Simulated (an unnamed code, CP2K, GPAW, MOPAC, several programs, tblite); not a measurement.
# What each method gives for CuScO2 (ordering on rocksalt)

CuScO2, ordered on the rocksalt lattice (R-3m) with 4 atoms a cell, relaxed with r2SCAN in the unnamed code, was computed with several methods. The symmetry is R-3m (No. 166, trigonal); conventional cell a = 3.177 Å, c = 14.775 Å, 10.76 Å³ an atom. Cu has 6 O at 2.30 Å; Sc has 6 O at 2.13 Å; O has 3 Sc at 2.13 Å and 3 Cu at 2.30 Å. No spin polarisation and no zero-point or thermal motion; the cell was built from a prototype and may be hypothetical.

```yaml
crystal:
  lattice:
    - [1.58846, 0.91710, 4.92488]
    - [-1.58846, 0.91710, 4.92488]
    - [0.00000, -1.83420, 4.92488]
  atoms:
    - { symbol: Cu, position: [0.00000, 0.00000, 0.00000] }
    - { symbol: Sc, position: [0.50000, 0.50000, 0.50000] }
    - { symbol: O, position: [0.23939, 0.23939, 0.23939] }
    - { symbol: O, position: [0.76061, 0.76061, 0.76061] }
```

Gaps and times are for a single point on this cell; volume and bulk modulus come from each method's own relaxation or energy curve at fixed shape, which is too stiff where a cell has free coordinates or axes. Times are rough, from shared hosts (Arm Neoverse V1), and each method has its own mesh and cell size. A dagger marks a closed or tiny gap in a crystal that DFT finds insulating: a failure of the method or a wrong SCF state. A double dagger marks a value from a curve with shape and coordinates held. PM7 (MOPAC), GFN1-xTB (tblite) treat a cluster of cells at its zone centre, which samples few k points: where these miss a band edge, the gap comes out too large for that reason alone. Gaps from k meshes are read at a limited set of points (mesh, symmetry points, PBE's band edges), so each method's own least gap may be somewhat smaller. xTB and the PM methods were fitted mostly to molecules, and can miss a solid's gap by electronvolts. Minimal bases can be far off for gaps. GLLB-SC's gap includes the derivative discontinuity. d marks a direct gap, i an indirect one (no mark: not told apart), a dash a value that wasn't computed or didn't pass its checks.

```tsv
method	kind	gap (eV)	own volume (Å³/atom)	bulk modulus (GPa)	atoms computed	processor time
light PBE (260 eV and a coarse mesh)	light plane-wave	1.09 i	–	–	4	1.5 s
PBE	semilocal	0.92 i	11.09	160‡	4	8.7 s
GFN1-xTB (tblite)	tight binding	0.00†	10.76‡	96‡	108	–
r2SCAN	semilocal	1.36 i	10.76	179‡	4	19 s
PBE/single zeta (GPAW)	small basis	0.38 i	–	–	4	–
GLLB-SC (GPAW)	model potential	2.67	–	–	4	–
PM7 (MOPAC)	semi-empirical	3.71	–	–	108	–
PBE/SZV (CP2K)	small basis	0.93 i	11.15‡	171‡	4	–
PBE/DZVP (CP2K)	small basis	0.99 i	11.06‡	162‡	4	–
```

Against r2SCAN (1.36 eV) and with closed or daggered gaps left aside, the nearest gap at the points sampled is that of light PBE (260 eV and a coarse mesh) (-0.27 eV) and the farthest that of PM7 (MOPAC) (+2.35 eV). r2SCAN is only a yardstick of convenience: semilocal gaps usually lie below measured ones, which GLLB-SC and hybrids aim to mend.

Volumes against r2SCAN's: PBE +3.1 %.

Runs without a result: GFN2-xTB (tblite) (single point).
